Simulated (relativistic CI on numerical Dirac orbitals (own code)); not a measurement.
**Br²⁺: one ion under different settings**

Aim: see what numerical and physical settings do to the SCF, the total energy and the lowest levels of Br²⁺.

Method: Dirac-Coulomb-Breit CI, KLI orbitals optimised for each configuration, model QED (radiative potential, 1s self-energy scaled to tabulated hydrogen-like ionisation energies), numerical settings as typed. Code: relativistic CI on numerical Dirac orbitals (own code) version 3.

## 1. Starting point

```
ion            : Br²⁺ (Br III)
nuclear charge : 35
electrons      : 33
isotope        : A = 79
```

## 2. The usual input

Input settings:

```ini
atom Br  Z=35  charge=2  electrons=33
nucleus A=79  rms_radius_fm=4.1629
hamiltonian dirac-coulomb  breit=on  qed=on  c_scale=1
orbitals kli  potential=per-configuration
slater_scale 1
correlation none
mixing on
grid step=0.0125 r_max=49.7
scf mixing=0.4 start=green max_iterations=150 tolerance=2e-08 node_fill=0.05
configurations
  [Ar] 3d10 4s2 4p3
  [Ar] 3d10 4s 4p4
end
```

Command:

```console
$ python run_levels.py task.json out
```

task.json lists these runs, among others, and the program works through them in turn.

Results of the run (chosen fields of its result record, rounded):

```text
{
  "status": "converged",
  "levels [i, E_cm, J2, conf, term, w_term, w_jj]": [
    [0, 0, 3, "4s2 4p3", "4S*", 0.9903, 0.5335],
    [1, 19495.534, 3, "4s2 4p3", "2D*", 0.9426, 0.458],
    [2, 20403.332, 5, "4s2 4p3", "2D*", 1, 1],
    [3, 33706.348, 1, "4s2 4p3", "2P*", 1, 1],
    [4, 35029.598, 3, "4s2 4p3", "2P*", 0.9348, 0.7261],
    [5, 106332.11, 5, "4s 4p4", "4P", 0.9969, 0.7183],
    [6, 108942.51, 3, "4s 4p4", "4P", 0.999, 0.8692],
    [7, 110262.75, 1, "4s 4p4", "4P", 0.9955, 0.388],
    [8, 146461.63, 3, "4s 4p4", "2D", 0.9962, 0.6292],
    [9, 147068.65, 5, "4s 4p4", "2D", 0.9969, 0.7183],
    [10, 166836.18, 1, "4s 4p4", "2S", 0.9766, 0.6771],
    [11, 183125.88, 3, "4s 4p4", "2P", 0.9965, 0.5017],
    [12, 186649.63, 1, "4s 4p4", "2P", 0.9807, 0.6374]
  ],
  "total_energy [Ha]": -2601.7157604,
  "n_levels_all": 13,
  "overlap": 2.72197e-12,
  "scf_iterations": [11, 11],
  "orbital_energies [Ha]": {"1s": -489.823, "2s": -64.6642, "2p1/2": -58.3156, "2p3/2": -56.5744, "3s": -9.91539, "3p1/2": -7.70203, "3p3/2": -7.45202, "3d3/2": -3.6128, "3d5/2": -3.57306, "4s": -1.71973, "4p1/2": -1.24115, "4p3/2": -1.21839},
  "configurations [conf, odd, states, E_av_Ha, breit_Ha, qed_Ha]": [
    ["4s2 4p3", 1, 20, -2603.783428, 1.292, 0.8682],
    ["4s 4p4", 0, 30, -2603.237346, 1.292, 0.8674]
  ],
  "scf_steps of the first configuration [iteration, E_Ha, residual, outer_eigenvalue_Ha]": [
    [1, -2590.639047, 2.16, -2.059],
    [2, -2602.504431, 0.681, -1.434],
    [3, -2603.73067, 0.102, -1.21],
    [4, -2603.774058, 0.0681, -1.232],
    [5, -2603.782647, 0.0115, -1.212],
    [6, -2603.783385, 0.000414, -1.219],
    [7, -2603.783458, 0.000768, -1.219],
    [8, -2603.783423, 7.61e-05, -1.218],
    [9, -2603.783427, 1.87e-05, -1.218],
    [10, -2603.783428, 1.09e-06, -1.218],
    [11, -2603.783428, 9.02e-09, -1.218]
  ]
}
```

It took 0.1 s on 1 thread of Neoverse-V2, shared host.

## 3. Tolerance 1e-06

The settings differ from step 2 so:

```diff
@@ -8,3 +8,3 @@
 grid step=0.0125 r_max=49.7
-scf mixing=0.4 start=green max_iterations=150 tolerance=2e-08 node_fill=0.05
+scf mixing=0.4 start=green max_iterations=150 tolerance=1e-06 node_fill=0.05
 configurations
```

From the record:

```text
{
  "status": "converged",
  "levels [i, E_cm, J2, conf, term, w_term]": [
    [0, 0, 3, "4s2 4p3", "4S*", 0.9903],
    [1, 19495.534, 3, "4s2 4p3", "2D*", 0.9426],
    [2, 20403.332, 5, "4s2 4p3", "2D*", 1],
    [3, 33706.348, 1, "4s2 4p3", "2P*", 1],
    [4, 35029.598, 3, "4s2 4p3", "2P*", 0.9348],
    [5, 106332.11, 5, "4s 4p4", "4P", 0.9969],
    [6, 108942.51, 3, "4s 4p4", "4P", 0.999],
    [7, 110262.75, 1, "4s 4p4", "4P", 0.9955],
    "... 5 more rows left out ..."
  ],
  "total_energy [Ha]": -2601.7157604,
  "n_levels_all": 13,
  "overlap": 2.72197e-12,
  "scf_iterations": [11, 11],
  "orbital_energies [Ha]": {"1s": -489.823, "2s": -64.6642, "2p1/2": -58.3156, "2p3/2": -56.5744, "3s": -9.91539, "3p1/2": -7.70203, "3p3/2": -7.45202, "3d3/2": -3.6128, "3d5/2": -3.57306, "4s": -1.71973, "4p1/2": -1.24115, "4p3/2": -1.21839},
  "configurations [conf, odd, states, E_av_Ha, breit_Ha, qed_Ha]": [
    ["4s2 4p3", 1, 20, -2603.783428, 1.292, 0.8682],
    ["4s 4p4", 0, 30, -2603.237346, 1.292, 0.8674]
  ],
  "scf_steps of the first configuration [iteration, E_Ha, residual, outer_eigenvalue_Ha]": [
    [1, -2590.639047, 2.16, -2.059],
    [2, -2602.504431, 0.681, -1.434],
    [3, -2603.73067, 0.102, -1.21],
    [4, -2603.774058, 0.0681, -1.232],
    [5, -2603.782647, 0.0115, -1.212],
    [6, -2603.783385, 0.000414, -1.219],
    [7, -2603.783458, 0.000768, -1.219],
    [8, -2603.783423, 7.61e-05, -1.218],
    [9, -2603.783427, 1.87e-05, -1.218],
    [10, -2603.783428, 1.09e-06, -1.218],
    [11, -2603.783428, 9.02e-09, -1.218]
  ]
}
```

Run time: 0.1 s. Hardware: 1 thread of Neoverse-V2, shared host.

## 4. Start potential previous, grid step 0.04, QED terms off

Input settings:

```ini
atom Br  Z=35  charge=2  electrons=33
nucleus A=79  rms_radius_fm=4.1629
hamiltonian dirac-coulomb  breit=on  qed=off  c_scale=1
orbitals kli  potential=per-configuration
slater_scale 1
correlation none
mixing on
grid step=0.04 r_max=49.7
scf mixing=0.4 start=previous max_iterations=150 tolerance=2e-08 node_fill=0.05
configurations
  [Ar] 3d10 4s2 4p3
  [Ar] 3d10 4s 4p4
end
```

From the record:

```text
{
  "status": "converged",
  "levels [i, E_cm, J2, conf, term, w_term]": [
    [0, 0, 3, "4s2 4p3", "4S*", 0.9903],
    [1, 19497.612, 3, "4s2 4p3", "2D*", 0.9428],
    [2, 20401.951, 5, "4s2 4p3", "2D*", 1],
    [3, 33704.964, 1, "4s2 4p3", "2P*", 1],
    [4, 35023.377, 3, "4s2 4p3", "2P*", 0.935],
    [5, 106507.74, 5, "4s 4p4", "4P", 0.9969],
    [6, 109111.86, 3, "4s 4p4", "4P", 0.999],
    [7, 110429.46, 1, "4s 4p4", "4P", 0.9956],
    "... 5 more rows left out ..."
  ],
  "total_energy [Ha]": -2602.5836055,
  "n_levels_all": 13,
  "overlap": 8.21229e-09,
  "scf_iterations": [11, 8],
  "orbital_energies [Ha]": {"1s": -489.823, "2s": -64.6642, "2p1/2": -58.3156, "2p3/2": -56.5744, "3s": -9.91539, "3p1/2": -7.70203, "3p3/2": -7.45202, "3d3/2": -3.6128, "3d5/2": -3.57306, "4s": -1.71972, "4p1/2": -1.24115, "4p3/2": -1.21839},
  "configurations [conf, odd, states, E_av_Ha, breit_Ha, qed_Ha]": [
    ["4s2 4p3", 1, 20, -2603.783119, 1.292, 0],
    ["4s 4p4", 0, 30, -2603.237037, 1.292, 0]
  ],
  "scf_steps of the first configuration [iteration, E_Ha, residual, outer_eigenvalue_Ha]": [
    [1, -2602.62599, 0.692, -0.8464],
    [2, -2603.628745, 0.211, -1.052],
    [3, -2603.767976, 0.0628, -1.181],
    [4, -2603.782697, 0.00597, -1.226],
    [5, -2603.782912, 0.0033, -1.215],
    [6, -2603.783112, 0.000385, -1.218],
    [7, -2603.783119, 6.02e-05, -1.218],
    [8, -2603.783118, 4.73e-06, -1.218],
    [9, -2603.783119, 3.24e-07, -1.218],
    [10, -2603.783119, 2.68e-07, -1.218],
    [11, -2603.783119, 1.92e-09, -1.218]
  ]
}
```

It took 0.028 s on 1 thread of Neoverse-V2, shared host.

## 5. Start potential bare, QED terms off

The settings differ from step 4 so:

```diff
@@ -7,4 +7,4 @@
 mixing on
-grid step=0.04 r_max=49.7
-scf mixing=0.4 start=previous max_iterations=150 tolerance=2e-08 node_fill=0.05
+grid step=0.0125 r_max=49.7
+scf mixing=0.4 start=bare max_iterations=150 tolerance=2e-08 node_fill=0.05
 configurations
```

From the record:

```text
{
  "status": "converged",
  "levels [i, E_cm, J2, conf, term, w_term]": [
    [0, 0, 3, "4s2 4p3", "4S*", 0.9903],
    [1, 19497.613, 3, "4s2 4p3", "2D*", 0.9428],
    [2, 20401.957, 5, "4s2 4p3", "2D*", 1],
    [3, 33704.973, 1, "4s2 4p3", "2P*", 1],
    [4, 35023.394, 3, "4s2 4p3", "2P*", 0.935],
    [5, 106507.75, 5, "4s 4p4", "4P", 0.9969],
    [6, 109111.88, 3, "4s 4p4", "4P", 0.999],
    [7, 110429.49, 1, "4s 4p4", "4P", 0.9956],
    "... 5 more rows left out ..."
  ],
  "total_energy [Ha]": -2602.5839144,
  "n_levels_all": 13,
  "overlap": 2.72325e-12,
  "scf_iterations": [17, 17],
  "orbital_energies [Ha]": {"1s": -489.823, "2s": -64.6642, "2p1/2": -58.3156, "2p3/2": -56.5744, "3s": -9.91539, "3p1/2": -7.70203, "3p3/2": -7.45202, "3d3/2": -3.6128, "3d5/2": -3.57306, "4s": -1.71973, "4p1/2": -1.24115, "4p3/2": -1.21839},
  "configurations [conf, odd, states, E_av_Ha, breit_Ha, qed_Ha]": [
    ["4s2 4p3", 1, 20, -2603.783428, 1.292, 0],
    ["4s 4p4", 0, 30, -2603.237346, 1.292, 0]
  ],
  "scf_steps of the first configuration [iteration, E_Ha, residual, outer_eigenvalue_Ha]": [
    [1, -2308.772157, 10.1, -38.48],
    [2, -2512.876748, 6.28, -18.66],
    [3, -2517.237493, 4.31, -1.301],
    [4, -2485.977461, 5.24, -1.098],
    [5, -2602.242305, 0.41, -0.6939],
    [6, -2602.286836, 0.589, -0.9279],
    [7, -2603.439052, 0.312, -1.092],
    [8, -2603.706471, 0.195, -1.219],
    [9, -2603.780373, 0.0581, -1.252],
    [10, -2603.782264, 0.0417, -1.245],
    [11, -2603.783162, 0.0062, -1.227],
    [12, -2603.783504, 0.00138, -1.219],
    [13, -2603.783441, 0.000298, -1.219],
    [14, -2603.783428, 6.9e-06, -1.218],
    [15, -2603.783427, 3.91e-06, -1.218],
    [16, -2603.783428, 1.58e-07, -1.218],
    [17, -2603.783428, 5.04e-09, -1.218]
  ]
}
```

It took 0.11 s on 1 thread of Neoverse-V2, shared host.

## 6. Nuclear radius 3.7466

Input settings:

```ini
atom Br  Z=35  charge=2  electrons=33
nucleus A=79  rms_radius_fm=3.7466
hamiltonian dirac-coulomb  breit=on  qed=on  c_scale=1
orbitals kli  potential=per-configuration
slater_scale 1
correlation none
mixing on
grid step=0.0125 r_max=49.7
scf mixing=0.4 start=green max_iterations=150 tolerance=2e-08 node_fill=0.05
configurations
  [Ar] 3d10 4s2 4p3
  [Ar] 3d10 4s 4p4
end
```

From the record:

```text
{
  "status": "converged",
  "levels [i, E_cm, J2, conf, term, w_term]": [
    [0, 0, 3, "4s2 4p3", "4S*", 0.9903],
    [1, 19495.528, 3, "4s2 4p3", "2D*", 0.9426],
    [2, 20403.327, 5, "4s2 4p3", "2D*", 1],
    [3, 33706.34, 1, "4s2 4p3", "2P*", 1],
    [4, 35029.591, 3, "4s2 4p3", "2P*", 0.9348],
    [5, 106332.78, 5, "4s 4p4", "4P", 0.9969],
    [6, 108943.19, 3, "4s 4p4", "4P", 0.999],
    [7, 110263.43, 1, "4s 4p4", "4P", 0.9955],
    "... 5 more rows left out ..."
  ],
  "total_energy [Ha]": -2601.7194365,
  "n_levels_all": 13,
  "overlap": 2.72241e-12,
  "scf_iterations": [11, 11],
  "orbital_energies [Ha]": {"1s": -489.824, "2s": -64.6644, "2p1/2": -58.3155, "2p3/2": -56.5744, "3s": -9.91541, "3p1/2": -7.70203, "3p3/2": -7.45202, "3d3/2": -3.6128, "3d5/2": -3.57306, "4s": -1.71973, "4p1/2": -1.24115, "4p3/2": -1.21839},
  "configurations [conf, odd, states, E_av_Ha, breit_Ha, qed_Ha]": [
    ["4s2 4p3", 1, 20, -2603.787133, 1.292, 0.8682],
    ["4s 4p4", 0, 30, -2603.241048, 1.292, 0.8674]
  ],
  "scf_steps of the first configuration [iteration, E_Ha, residual, outer_eigenvalue_Ha]": [
    [1, -2590.642726, 2.16, -2.059],
    [2, -2602.508134, 0.681, -1.434],
    [3, -2603.734375, 0.102, -1.21],
    [4, -2603.777764, 0.0681, -1.232],
    [5, -2603.786353, 0.0115, -1.212],
    [6, -2603.78709, 0.000414, -1.219],
    [7, -2603.787163, 0.000768, -1.219],
    [8, -2603.787128, 7.61e-05, -1.218],
    [9, -2603.787132, 1.87e-05, -1.218],
    [10, -2603.787133, 1.09e-06, -1.218],
    [11, -2603.787133, 9.02e-09, -1.218]
  ]
}
```

It took 0.1 s on 1 thread of Neoverse-V2, shared host.

The changed nuclear radius is not that of the isotope named.

## 7. The runs side by side

| setting | total energy less usual (Ha) | largest shift of a level among the lowest eight of both runs, same label and place (cm⁻¹) | SCF iterations | time | lowest level | kind of change |
| --- | --- | --- | --- | --- | --- | --- |
| usual | 0 | 0 | 22 | 0.1 s | 4p3 4S°3/2 | - |
| tolerance 1e-06 | 0 | 0 | 22 | 0.1 s | 4p3 4S°3/2 | numerical |
| start potential previous, grid step 0.04, QED terms off | -0.868 | 176 | 19 | 0.028 s | 4p3 4S°3/2 | model term |
| start potential bare, QED terms off | -0.868 | 176 | 34 | 0.11 s | 4p3 4S°3/2 | model term |
| nuclear radius 3.7466 | -0.00368 | 0.677 | 22 | 0.1 s | 4p3 4S°3/2 | unphysical constant |

## 8. What came out

```
                    quantity          value
lowest level, usual settings     4p3 4S°3/2
                total energy  -2601.7158 Ha
            first excitation   19495.5 cm⁻¹
```

**Reading.** No visible change in the result comes from «tolerance 1e-06». «Start potential bare, QED terms off» costs 34 SCF iterations against 22. Only the listed configurations are in the model. Near neutrality, missing correlation can shift configurations against each other by thousands of cm⁻¹.
